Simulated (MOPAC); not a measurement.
# How the settings of MOPAC move a run on Cd₂TeO

Simulated with MOPAC 23.2.5. This is a test of settings. The cell was built from a prototype and was relaxed with r2SCAN in plane waves (unnamed code). It may be hypothetical. All runs are without spin polarisation.

It is tetragonal, P-4m2 (No. 115); a = 4.205 Å, c = 5.401 Å in the conventional setting, 23.88 Å³ an atom. O is surrounded by 4 Cd at 2.27 Å; Cd is surrounded by 2 O at 2.27 Å and 2 Te at 2.79 Å; Te is surrounded by 4 Cd at 2.79 Å.

The base run uses PM7 on a cluster of 32 atoms.

```
PM7 1SCF GRADIENTS AUX(PRECISION=6) THREADS=1
crystal as a cluster of 2x2x2 conventional cells

O 0.000000 1 0.000000 1 0.000000 1
Cd 0.000000 1 2.102567 1 4.536028 1
Te 2.102567 1 2.102567 1 2.700356 1
Cd 2.102567 1 0.000000 1 0.864684 1
O 0.000000 1 0.000000 1 5.400712 1
Cd 0.000000 1 2.102567 1 9.936740 1
Te 2.102567 1 2.102567 1 8.101068 1
Cd 2.102567 1 0.000000 1 6.265396 1
O 0.000000 1 4.205135 1 0.000000 1
Cd 0.000000 1 6.307702 1 4.536028 1
Te 2.102567 1 6.307702 1 2.700356 1
Cd 2.102567 1 4.205135 1 0.864684 1
O 0.000000 1 4.205135 1 5.400712 1
Cd 0.000000 1 6.307702 1 9.936740 1
Te 2.102567 1 6.307702 1 8.101068 1
Cd 2.102567 1 4.205135 1 6.265396 1
O 4.205135 1 0.000000 1 0.000000 1
Cd 4.205135 1 2.102567 1 4.536028 1
Te 6.307702 1 2.102567 1 2.700356 1
Cd 6.307702 1 0.000000 1 0.864684 1
O 4.205135 1 0.000000 1 5.400712 1
Cd 4.205135 1 2.102567 1 9.936740 1
Te 6.307702 1 2.102567 1 8.101068 1
Cd 6.307702 1 0.000000 1 6.265396 1
O 4.205135 1 4.205135 1 0.000000 1
Cd 4.205135 1 6.307702 1 4.536028 1
Te 6.307702 1 6.307702 1 2.700356 1
Cd 6.307702 1 4.205135 1 0.864684 1
O 4.205135 1 4.205135 1 5.400712 1
Cd 4.205135 1 6.307702 1 9.936740 1
Te 6.307702 1 6.307702 1 8.101068 1
Cd 6.307702 1 4.205135 1 6.265396 1
Tv 8.410270 1 0.000000 1 0.000000 1
Tv 0.000000 1 8.410270 1 0.000000 1
Tv 0.000000 1 0.000000 1 10.801424 1
```

Command: `mopac run.mop`. It took 0.88 s on 1 thread of Arm Neoverse V2, on a shared host, peak memory 0.015 GiB.

It converged with a gap of 5.48 eV. MOPAC's gap is a Hartree-Fock orbital gap, usually far wider than a measured one, and its energy is the heat of formation.

Each further run moved one setting: method (Hamiltonian); CUTOFP (reach of the lattice sums in Å); SCFCRT (SCF criterion); cluster (size of the cluster in conventional cells). Changes are from the base run, which isn't itself converged in every setting; energies of another Hamiltonian, functional, basis or charge aren't compared.

```json
{"setting": "method = PM6-D3H4", "how it ended": "converged", "gap change (eV)": "-3.46", "energy change (meV/atom)": "–", "time (s)": "1.4"}
{"setting": "method = AM1", "how it ended": "refused", "gap change (eV)": "–", "energy change (meV/atom)": "–", "time (s)": "0.04"}
{"setting": "method = MNDOD", "how it ended": "refused", "gap change (eV)": "–", "energy change (meV/atom)": "–", "time (s)": "0.04"}
{"setting": "CUTOFP = 10", "how it ended": "converged", "gap change (eV)": "0.12", "energy change (meV/atom)": "-18.0", "time (s)": "0.25"}
{"setting": "SCFCRT = 1e-2 (poor on purpose)", "how it ended": "converged", "gap change (eV)": "0.01", "energy change (meV/atom)": "0.2", "time (s)": "0.79"}
{"setting": "cluster = 1x1x1 (poor on purpose)", "how it ended": "refused", "gap change (eV)": "–", "energy change (meV/atom)": "–", "time (s)": "0.04"}
{"setting": "cluster = 3x3x3", "how it ended": "converged", "gap change (eV)": "0.52", "energy change (meV/atom)": "11.2", "time (s)": "6.3"}
```

With method = AM1 nothing was computed: the Hamiltonian has no parameters for an element here. With method = MNDOD nothing was computed: the Hamiltonian has no parameters for an element here. SCFCRT = 1e-2 changes nothing that matters here. With cluster = 1x1x1 nothing was computed: the program refuses so small a cluster.

The end of the log, shortened, for method = AM1:

```
    NO.       ATOM           X           Y           Z
  O: (AM1): M.J.S. DEWAR ET AL, J. AM. CHEM. SOC. 107 3902-3909 (1985)
 DATA ARE NOT AVAILABLE FOR ELEMENT NO. 48
          SOME ELEMENTS HAVE BEEN SPECIFIED FOR WHICH
          NO PARAMETERS ARE AVAILABLE.  CALCULATION STOPPED.
          Parameters for some elements are missing
           Empirical Formula: O8 Cd16 Te8  =    32 atoms
 *     Error and normal termination messages reported in this calculation     *
 * Parameters for some elements are missing                                   *
 * JOB ENDED NORMALLY                                                         *
 TOTAL JOB TIME:             0.00 SECONDS
 == MOPAC DONE ==
```

Spin-orbit coupling is left out, which matters wherever the heavy atoms make up the band edges.
